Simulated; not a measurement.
# NbSiO4: what a guessed cell relaxes into

Aim: relax a trial structure of NbSiO4 and see where it ends.

Computed with an electronic-structure code (DFT PBE, scalar-relativistic, plane waves, PAW, unless a step's input says otherwise).

1 further run of the same task is left out (set aside as unsound or not needed). Runs told in other sessions of the task aren't counted.

## (1) The starting structure

The structure is tetragonal, space group P4/mmm (No. 123). Conventional cell: a = 4.461 Å, b = 4.461 Å, c = 4.016 Å, α = 90.00°, β = 90.00°, γ = 90.00°. Nb (site symmetry 4/mmm) has 4 O at 1.72 Å and 2 Si at 2.01 Å in its first shell of neighbours. Si (site symmetry 4/mmm) is surrounded by 2 Nb at 2.01 Å. O (site symmetry m2m) is surrounded by 1 O at 1.02 Å and 1 Nb at 1.72 Å.

Structure file:

```xyz
6
Lattice="4.4606 0.0000 0.0000 0.0000 4.4606 0.0000 0.0000 0.0000 4.0157" Properties=species:S:1:pos:R:3 pbc="T T T"
Nb    2.2303    2.2303    0.0000
Si    2.2303    2.2303    2.0079
O     3.9505    2.2303    0.0000
O     0.5101    2.2303    0.0000
O     2.2303    3.9505    0.0000
O     2.2303    0.5101    0.0000
```

The cell is invented: random cell by space group and Wyckoff sites (P4/mmm, No. 123). Lengths come from tabulated atomic sizes and are only a guess.

## (2) A first look at the guess

The input, input.yaml:

```yaml
crystal:
  lattice:
    - [4.46059327, 0.0, 0.0]
    - [0.0, 4.46059327, 0.0]
    - [0.0, 0.0, 4.01570061]
  atoms:
    - { symbol: Nb, position: [0.5, 0.5, 0.0] }
    - { symbol: Si, position: [0.5, 0.5, 0.5] }
    - { symbol: O, position: [0.88564734, 0.5, 0.0] }
    - { symbol: O, position: [0.11435266, 0.5, 0.0] }
    - { symbol: O, position: [0.5, 0.88564734, 0.0] }
    - { symbol: O, position: [0.5, 0.11435266, 0.0] }
basis:
  ecutwfc: 420
kpoints:
  mp_grid: { grid: [4, 4, 4] }
hamiltonian:
  xc: pbe
scf:
  occupations: { method: gaussian, width: 0.1 }
  lower_state_search: "off"
output:
  forces: true
  stress: true
  eigenvalues: true
```

Launch:

```console
$ dft run input.yaml --threads 1 --pin off --max-ram 2560MiB --backend cpu --events-out ev --progress --plain --runs-dir out
```

Log, cut to the lines that bear on the results:

```text
[...]
SCF converged after 8 iterations
Free energy (F): -7431.871203 eV
[...]
E sigma→0 (E₀):  -7431.868278 eV
Entropy (-TS):   -0.005851 eV (-0.975 meV/atom)
Fermi energy:    8.987635 eV
[...]
--- Forces (eV/Å), atoms counted from 1 ---
  atom   1  Nb     0.00000000    -0.00000000    -0.00000000
  atom   2  Si     0.00000000    -0.00000000    -0.00000000
  atom   3  O    -22.99970194     0.00000000     0.00000000
  atom   4  O     22.99970194     0.00000000    -0.00000000
  atom   5  O      0.00000000   -22.99970194     0.00000000
  atom   6  O     -0.00000000    22.99970194    -0.00000000
[...]
--- Stress (GPa, compression-positive) ---
      153.985653       0.000000       0.000000
        0.000000     153.985653       0.000000
        0.000000       0.000000      94.514683
  P = ⅓ Tr σ = 134.1620 GPa (1341.620 kbar)
--- Band table (eV; the first three rows and the last of 18) ---
  k-point 0: bands = ["-46.3489", "-25.2354", "-25.1997", "-23.9954", "-23.9954", "-23.0529", "-6.0192", "-5.3830", "-5.3830", "-5.0118", "-3.5124", "-3.2981", "-3.1972", "-3.1972", "-0.3294", "2.6947", "3.6753", "3.6753", "9.0213", "9.0393", "9.0393", "10.9561", "12.6848", "12.7752", [...]
[...]
```

It took 5.2 s on 1 thread of Intel Xeon at 2.50GHz (Skylake/Cascade Lake), shared host; peak memory 0.36 GiB.

The probe gives pressure 134.2 GPa, largest force 23.00 eV/Å, gap on this mesh none (metal). A cheap, loose relaxation comes first.

(Continued in part 2 of 4.)
